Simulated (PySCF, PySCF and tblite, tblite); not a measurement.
# C₆H₇F₃O: conformers and averaged spectra, part 2 of 3

PySCF and tblite. Atoms count from 0. The steps go on from the part before.

## (4) Shieldings, conformer 1: mPW1PW91/6-31G*

What the job is given:

```
{"job": {"xc": "mPW1PW91", "basis": "6-31G*", "kind": "nmr", "pop": true}, "charge": 0, "multiplicity": 1}
C      0.526740     0.919920    -1.237435
C      0.145329     0.473196    -0.045620
C     -1.249018     0.710010     0.481527
C     -2.217542    -0.268049    -0.157110
F     -1.836913    -1.544222    -0.015843
F     -2.352397    -0.060428    -1.479182
F     -3.448991    -0.171130     0.364622
C      1.031743    -0.294558     0.883510
C      2.306458    -0.848492     0.310136
O      0.721413    -0.447973     2.041465
H     -0.146242     1.480047    -1.865600
H      1.512768     0.751982    -1.631556
H     -1.260490     0.536820     1.560894
H     -1.603384     1.717532     0.261263
H      2.976766    -0.034072     0.043601
H      2.096972    -1.434846    -0.580707
H      2.789791    -1.473707     1.056126
```

Standard output:

```text
coarse grid: 15200 points
cycle   1  E = -607.2233255633  dE =  1.613e+00  |g| = 1.179e+00  |ddm| = 3.991e+00
cycle   2  E = -606.7037962505  dE =  5.195e-01  |g| = 2.049e+00  |ddm| = 2.710e+00
cycle   3  E = -607.4653367658  dE = -7.615e-01  |g| = 3.140e-01  |ddm| = 2.118e+00
cycle   4  E = -607.4851381563  dE = -1.980e-02  |g| = 8.709e-02  |ddm| = 3.325e-01
cycle   5  E = -607.4863617082  dE = -1.224e-03  |g| = 2.715e-02  |ddm| = 8.442e-02
cycle   6  E = -607.4865251703  dE = -1.635e-04  |g| = 6.905e-03  |ddm| = 2.952e-02
cycle   7  E = -607.4865347882  dE = -9.618e-06  |g| = 2.898e-03  |ddm| = 7.893e-03
final grid: 150872 points
cycle   8  E = -607.4415891661  dE = -3.510e-05  |g| = 1.103e-02  |ddm| = 3.032e-02
cycle   9  E = -607.4415342509  dE =  5.492e-05  |g| = 1.992e-02  |ddm| = 2.490e-02
cycle  10  E = -607.4416146261  dE = -8.038e-05  |g| = 2.268e-03  |ddm| = 1.688e-02
cycle  11  E = -607.4416156257  dE = -9.996e-07  |g| = 3.879e-04  |ddm| = 2.102e-03
cycle  12  E = -607.4416156486  dE = -2.291e-08  |g| = 1.890e-04  |ddm| = 4.371e-04
cycle  13  E = -607.4416156568  dE = -8.222e-09  |g| = 5.579e-05  |ddm| = 2.116e-04
cycle  14  E = -607.4416156576  dE = -7.212e-10  |g| = 1.290e-05  |ddm| = 6.452e-05
converged SCF energy = -607.4416156576

GIAO shielding tensors (ppm)
atom      isotropic    diamagn.    paramagn.     s11        s22        s33       span
  0 C       70.840     263.611    -192.772    -32.638     72.873    172.284    204.922
  1 C       60.275     253.351    -193.076    -34.547     62.556    152.815    187.363
  2 C      161.435     254.473     -93.038    145.742    160.409    178.153     32.411
  3 C       68.785     241.454    -172.669     66.122     68.477     71.757      5.636
  4 F      278.476     477.406    -198.930    205.378    282.027    348.022    142.643
  5 F      278.202     474.762    -196.560    199.163    279.713    355.728    156.565
  6 F      273.298     468.084    -194.787    192.428    272.777    354.687    162.258
  7 C        8.569     244.847    -236.279    -69.113    -20.459    115.279    184.392
  8 C      170.649     254.986     -84.337    153.194    162.042    196.711     43.517
  9 O     -270.413     399.262    -669.674   -837.110   -336.619    362.491   1199.600
 10 H       26.118      32.626      -6.509     22.776     24.780     30.797      8.021
 11 H       26.191      33.555      -7.364     24.349     25.202     29.022      4.673
 12 H       28.464      31.256      -2.792     24.445     27.972     32.976      8.531
 13 H       30.091      30.596      -0.504     26.776     29.003     34.495      7.720
 14 H       29.933      30.386      -0.453     26.212     30.084     33.502      7.290
 15 H       30.017      31.438      -1.421     26.613     30.679     32.759      6.146
 16 H       30.421      29.311       1.110     27.039     29.148     35.076      8.037
```

Run time: 19 s. Hardware: 1 thread of Arm Neoverse V2, shared host; peak memory 0.74 GiB.

In short: HOMO -7.47 eV, LUMO -1.59 eV; dipole 3.41 D.

## (5) Single-point energy, conformer 1: PBE0/def2-SVP

Changed since step 4:

```diff
@@ -1,2 +1,2 @@
-{"job": {"xc": "mPW1PW91", "basis": "6-31G*", "kind": "nmr", "pop": true}, "charge": 0, "multiplicity": 1}
+{"job": {"xc": "PBE0", "basis": "def2-SVP", "kind": "sp"}, "charge": 0, "multiplicity": 1}
 C      0.526740     0.919920    -1.237435
```

Standard output:

```text
coarse grid: 15200 points
cycle   1  E = -606.1696654141  dE =  1.536e+00  |g| = 1.149e+00  |ddm| = 4.428e+00
cycle   2  E = -605.6580341047  dE =  5.116e-01  |g| = 2.016e+00  |ddm| = 3.640e+00
cycle   3  E = -606.4007774305  dE = -7.427e-01  |g| = 3.109e-01  |ddm| = 2.912e+00
cycle   4  E = -606.4200603089  dE = -1.928e-02  |g| = 8.553e-02  |ddm| = 3.813e-01
cycle   5  E = -606.4212515925  dE = -1.191e-03  |g| = 2.594e-02  |ddm| = 1.029e-01
cycle   6  E = -606.4213997229  dE = -1.481e-04  |g| = 7.024e-03  |ddm| = 3.154e-02
cycle   7  E = -606.4214098200  dE = -1.010e-05  |g| = 2.942e-03  |ddm| = 9.372e-03
cycle   8  E = -606.4214117493  dE = -1.929e-06  |g| = 6.459e-04  |ddm| = 2.830e-03
final grid: 150872 points
cycle   9  E = -606.5105317502  dE = -3.947e-05  |g| = 1.240e-02  |ddm| = 4.149e-02
cycle  10  E = -606.5104629181  dE =  6.883e-05  |g| = 2.242e-02  |ddm| = 3.314e-02
cycle  11  E = -606.5105624791  dE = -9.956e-05  |g| = 2.944e-03  |ddm| = 2.450e-02
cycle  12  E = -606.5105642003  dE = -1.721e-06  |g| = 3.371e-04  |ddm| = 3.127e-03
cycle  13  E = -606.5105642170  dE = -1.675e-08  |g| = 1.348e-04  |ddm| = 4.056e-04
cycle  14  E = -606.5105642205  dE = -3.477e-09  |g| = 2.945e-05  |ddm| = 1.429e-04
cycle  15  E = -606.5105642207  dE = -1.735e-10  |g| = 1.458e-05  |ddm| = 5.047e-05
converged SCF energy = -606.5105642207
```

Wall time 11 s (1 thread of Arm Neoverse V2, shared host); peak memory 0.62 GiB.

This run: HOMO -7.61 eV, LUMO -1.80 eV; dipole 3.48 D.

## (6) Shieldings, conformer 2: mPW1PW91/6-31G*

What the job is given:

```
{"job": {"xc": "mPW1PW91", "basis": "6-31G*", "kind": "nmr", "pop": false}, "charge": 0, "multiplicity": 1}
C     -0.018403     1.338280     0.417461
C     -0.090352     0.073151     0.018235
C      1.099049    -0.826795    -0.210101
C      2.453178    -0.204582     0.044509
F      2.616897     0.212063     1.310399
F      2.707583     0.854682    -0.740415
F      3.437770    -1.087035    -0.188535
C     -1.382587    -0.628702    -0.259781
C     -2.654059     0.153697    -0.071384
O     -1.386204    -1.782644    -0.621636
H      0.914515     1.835970     0.615359
H     -0.898966     1.937125     0.565331
H      1.011195    -1.707670     0.433071
H      1.085407    -1.183645    -1.244415
H     -2.662827     1.021948    -0.725677
H     -2.739141     0.491238     0.958619
H     -3.500054    -0.485051    -0.310951
```

Standard output:

```text
coarse grid: 15200 points
cycle   1  E = -607.2222981556  dE =  1.617e+00  |g| = 1.181e+00  |ddm| = 3.987e+00
cycle   2  E = -606.7098395569  dE =  5.125e-01  |g| = 2.041e+00  |ddm| = 2.955e+00
cycle   3  E = -607.4652684978  dE = -7.554e-01  |g| = 3.101e-01  |ddm| = 2.325e+00
cycle   4  E = -607.4846915249  dE = -1.942e-02  |g| = 8.676e-02  |ddm| = 3.433e-01
cycle   5  E = -607.4859139603  dE = -1.222e-03  |g| = 2.612e-02  |ddm| = 8.677e-02
cycle   6  E = -607.4860669623  dE = -1.530e-04  |g| = 6.034e-03  |ddm| = 2.811e-02
cycle   7  E = -607.4860738857  dE = -6.923e-06  |g| = 2.736e-03  |ddm| = 7.219e-03
final grid: 150872 points
cycle   8  E = -607.4415253230  dE = -3.781e-05  |g| = 1.034e-02  |ddm| = 3.447e-02
cycle   9  E = -607.4414762134  dE =  4.911e-05  |g| = 1.877e-02  |ddm| = 2.487e-02
cycle  10  E = -607.4415481579  dE = -7.194e-05  |g| = 2.073e-03  |ddm| = 1.686e-02
cycle  11  E = -607.4415490187  dE = -8.608e-07  |g| = 3.925e-04  |ddm| = 2.124e-03
cycle  12  E = -607.4415490424  dE = -2.364e-08  |g| = 1.863e-04  |ddm| = 4.350e-04
cycle  13  E = -607.4415490504  dE = -7.988e-09  |g| = 5.399e-05  |ddm| = 2.138e-04
cycle  14  E = -607.4415490510  dE = -6.676e-10  |g| = 1.439e-05  |ddm| = 6.323e-05
converged SCF energy = -607.4415490510

GIAO shielding tensors (ppm)
atom      isotropic    diamagn.    paramagn.     s11        s22        s33       span
  0 C       72.468     264.074    -191.605    -28.541     68.979    176.967    205.508
  1 C       61.751     252.779    -191.029    -30.434     61.825    153.861    184.296
  2 C      158.313     252.796     -94.483    149.319    149.599    176.020     26.701
  3 C       67.852     243.874    -176.022     63.725     69.204     70.626      6.901
  4 F      277.700     475.852    -198.152    196.911    286.840    349.349    152.438
  5 F      277.733     475.851    -198.117    196.964    286.894    349.342    152.379
  6 F      271.097     468.349    -197.251    191.584    266.555    355.153    163.569
  7 C        8.407     244.239    -235.832    -67.197    -20.999    113.416    180.613
  8 C      170.885     254.688     -83.803    154.795    160.827    197.034     42.239
  9 O     -270.696     399.244    -669.940   -841.876   -333.916    363.703   1205.579
 10 H       25.995      33.289      -7.295     22.886     23.830     31.267      8.381
 11 H       26.169      33.760      -7.591     24.968     24.981     28.557      3.589
 12 H       29.505      31.089      -1.584     25.059     30.137     33.318      8.259
 13 H       29.501      31.089      -1.588     25.048     30.137     33.318      8.270
 14 H       30.018      30.670      -0.653     26.364     30.471     33.218      6.854
 15 H       30.022      30.664      -0.642     26.376     30.460     33.229      6.853
 16 H       30.517      28.863       1.654     27.129     29.328     35.093      7.965
```

It took 17 s on 1 thread of Arm Neoverse V2, shared host; peak memory 0.76 GiB.

In short: HOMO -7.47 eV, LUMO -1.57 eV; dipole 2.81 D.

## (7) Single-point energy, conformer 2: PBE0/def2-SVP

Changed since step 6:

```diff
@@ -1,2 +1,2 @@
-{"job": {"xc": "mPW1PW91", "basis": "6-31G*", "kind": "nmr", "pop": false}, "charge": 0, "multiplicity": 1}
+{"job": {"xc": "PBE0", "basis": "def2-SVP", "kind": "sp"}, "charge": 0, "multiplicity": 1}
 C     -0.018403     1.338280     0.417461
```

Standard output:

```text
coarse grid: 15200 points
cycle   1  E = -606.1683766705  dE =  1.540e+00  |g| = 1.151e+00  |ddm| = 4.472e+00
cycle   2  E = -605.6636484829  dE =  5.047e-01  |g| = 2.006e+00  |ddm| = 3.960e+00
cycle   3  E = -606.4000601692  dE = -7.364e-01  |g| = 3.082e-01  |ddm| = 3.197e+00
cycle   4  E = -606.4190993633  dE = -1.904e-02  |g| = 8.505e-02  |ddm| = 3.988e-01
cycle   5  E = -606.4202843692  dE = -1.185e-03  |g| = 2.482e-02  |ddm| = 1.053e-01
cycle   6  E = -606.4204204822  dE = -1.361e-04  |g| = 6.172e-03  |ddm| = 2.960e-02
cycle   7  E = -606.4204278346  dE = -7.352e-06  |g| = 2.829e-03  |ddm| = 8.785e-03
final grid: 150872 points
cycle   8  E = -606.5102113964  dE = -3.533e-05  |g| = 1.324e-02  |ddm| = 5.081e-02
cycle   9  E = -606.5101188257  dE =  9.257e-05  |g| = 2.530e-02  |ddm| = 3.869e-02
cycle  10  E = -606.5102476550  dE = -1.288e-04  |g| = 2.239e-03  |ddm| = 2.751e-02
cycle  11  E = -606.5102487030  dE = -1.048e-06  |g| = 4.431e-04  |ddm| = 2.877e-03
cycle  12  E = -606.5102487352  dE = -3.219e-08  |g| = 1.961e-04  |ddm| = 5.561e-04
cycle  13  E = -606.5102487442  dE = -8.976e-09  |g| = 5.920e-05  |ddm| = 2.708e-04
cycle  14  E = -606.5102487450  dE = -8.085e-10  |g| = 1.471e-05  |ddm| = 7.732e-05
converged SCF energy = -606.5102487450
```

It took 10 s on 1 thread of Arm Neoverse V2, shared host; peak memory 0.63 GiB.

This run: HOMO -7.62 eV, LUMO -1.79 eV; dipole 2.90 D.

## (8) Shieldings, conformer 3: mPW1PW91/6-31G*

What the job is given:

```
{"job": {"xc": "mPW1PW91", "basis": "6-31G*", "kind": "nmr", "pop": false}, "charge": 0, "multiplicity": 1}
C     -0.044860     2.076573     0.256291
C     -0.259879     0.763481     0.208808
C      0.670390    -0.195243     0.911509
C      1.882914    -0.499440     0.045673
F      2.719061    -1.356204     0.655804
F      2.598996     0.594673    -0.238798
F      1.558006    -1.062834    -1.127115
C     -1.427654     0.263928    -0.584981
C     -1.668118    -1.222148    -0.613250
O     -2.147886     1.038411    -1.168389
H      0.775177     2.514123     0.799404
H     -0.705344     2.744514    -0.270703
H      1.050560     0.255022     1.831026
H      0.193070    -1.143839     1.153640
H     -1.872879    -1.591221     0.390177
H     -0.800554    -1.741508    -1.012951
H     -2.527999    -1.426258    -1.246055
```

Standard output:

```text
coarse grid: 15200 points
cycle   1  E = -607.2116837340  dE =  1.622e+00  |g| = 1.194e+00  |ddm| = 3.994e+00
cycle   2  E = -606.6289012322  dE =  5.828e-01  |g| = 2.135e+00  |ddm| = 3.079e+00
cycle   3  E = -607.4605959072  dE = -8.317e-01  |g| = 3.215e-01  |ddm| = 2.441e+00
cycle   4  E = -607.4813312003  dE = -2.074e-02  |g| = 9.110e-02  |ddm| = 3.434e-01
cycle   5  E = -607.4827050789  dE = -1.374e-03  |g| = 2.569e-02  |ddm| = 8.121e-02
cycle   6  E = -607.4828522450  dE = -1.472e-04  |g| = 4.867e-03  |ddm| = 2.364e-02
cycle   7  E = -607.4828566757  dE = -4.431e-06  |g| = 1.735e-03  |ddm| = 4.610e-03
final grid: 150872 points
cycle   8  E = -607.4388922487  dE = -3.620e-05  |g| = 1.053e-02  |ddm| = 2.750e-02
cycle   9  E = -607.4388485576  dE =  4.369e-05  |g| = 1.833e-02  |ddm| = 2.450e-02
cycle  10  E = -607.4389146992  dE = -6.614e-05  |g| = 2.594e-03  |ddm| = 1.714e-02
cycle  11  E = -607.4389160115  dE = -1.312e-06  |g| = 3.275e-04  |ddm| = 2.214e-03
cycle  12  E = -607.4389160289  dE = -1.739e-08  |g| = 1.608e-04  |ddm| = 4.180e-04
cycle  13  E = -607.4389160346  dE = -5.697e-09  |g| = 5.085e-05  |ddm| = 1.823e-04
cycle  14  E = -607.4389160351  dE = -5.693e-10  |g| = 1.449e-05  |ddm| = 5.411e-05
converged SCF energy = -607.4389160351

GIAO shielding tensors (ppm)
atom      isotropic    diamagn.    paramagn.     s11        s22        s33       span
  0 C       64.867     261.250    -196.383    -35.029     53.911    175.718    210.747
  1 C       65.989     252.778    -186.789    -37.108     79.083    155.991    193.099
  2 C      157.312     254.743     -97.431    145.686    155.711    170.538     24.852
  3 C       68.897     241.357    -172.459     67.269     68.663     70.760      3.491
  4 F      272.495     469.738    -197.243    190.841    271.286    355.356    164.515
  5 F      278.728     473.367    -194.639    200.662    285.305    350.218    149.556
  6 F      280.139     476.370    -196.231    206.800    280.665    352.953    146.153
  7 C       10.981     244.066    -233.085    -68.831    -10.945    112.717    181.548
  8 C      167.833     255.359     -87.526    152.474    158.326    192.698     40.224
  9 O     -251.471     396.135    -647.606   -795.029   -330.895    371.510   1166.539
 10 H       26.609      32.117      -5.508     22.855     25.906     31.067      8.212
 11 H       25.537      31.603      -6.066     23.350     23.988     29.274      5.924
 12 H       29.390      31.060      -1.670     26.271     28.638     33.261      6.990
 13 H       29.317      32.602      -3.285     26.478     28.532     32.941      6.463
 14 H       30.314      30.930      -0.616     26.641     30.870     33.432      6.791
 15 H       29.950      31.609      -1.658     25.440     31.108     33.304      7.864
 16 H       30.420      29.685       0.735     27.060     28.904     35.295      8.235
```

It took 18 s on 1 thread of Arm Neoverse V2, shared host; peak memory 0.86 GiB.

Key values: HOMO -7.29 eV, LUMO -1.53 eV; dipole 2.51 D.

## (9) Single-point energy, conformer 3: PBE0/def2-SVP

Changed since step 8:

```diff
@@ -1,2 +1,2 @@
-{"job": {"xc": "mPW1PW91", "basis": "6-31G*", "kind": "nmr", "pop": false}, "charge": 0, "multiplicity": 1}
+{"job": {"xc": "PBE0", "basis": "def2-SVP", "kind": "sp"}, "charge": 0, "multiplicity": 1}
 C     -0.044860     2.076573     0.256291
```

Standard output:

```text
coarse grid: 15200 points
cycle   1  E = -606.1573079593  dE =  1.545e+00  |g| = 1.165e+00  |ddm| = 4.445e+00
cycle   2  E = -605.5813855908  dE =  5.759e-01  |g| = 2.103e+00  |ddm| = 4.267e+00
cycle   3  E = -606.3959510195  dE = -8.146e-01  |g| = 3.176e-01  |ddm| = 3.466e+00
cycle   4  E = -606.4160250460  dE = -2.007e-02  |g| = 8.955e-02  |ddm| = 3.954e-01
cycle   5  E = -606.4173655499  dE = -1.341e-03  |g| = 2.386e-02  |ddm| = 1.020e-01
cycle   6  E = -606.4174905616  dE = -1.250e-04  |g| = 4.755e-03  |ddm| = 2.497e-02
cycle   7  E = -606.4174948557  dE = -4.294e-06  |g| = 1.435e-03  |ddm| = 5.285e-03
final grid: 150872 points
cycle   8  E = -606.5076422911  dE = -3.429e-05  |g| = 1.316e-02  |ddm| = 4.218e-02
cycle   9  E = -606.5075572794  dE =  8.501e-05  |g| = 2.461e-02  |ddm| = 4.009e-02
cycle  10  E = -606.5076769861  dE = -1.197e-04  |g| = 2.750e-03  |ddm| = 2.893e-02
cycle  11  E = -606.5076785135  dE = -1.527e-06  |g| = 3.463e-04  |ddm| = 2.820e-03
cycle  12  E = -606.5076785323  dE = -1.882e-08  |g| = 1.647e-04  |ddm| = 5.502e-04
cycle  13  E = -606.5076785383  dE = -6.019e-09  |g| = 5.496e-05  |ddm| = 2.148e-04
cycle  14  E = -606.5076785390  dE = -6.842e-10  |g| = 1.437e-05  |ddm| = 6.410e-05
converged SCF energy = -606.5076785390
```

Wall time 11 s (1 thread of Arm Neoverse V2, shared host); peak memory 0.63 GiB.

Key values: HOMO -7.43 eV, LUMO -1.74 eV; dipole 2.57 D.

(Continued in part 3 of 3.)
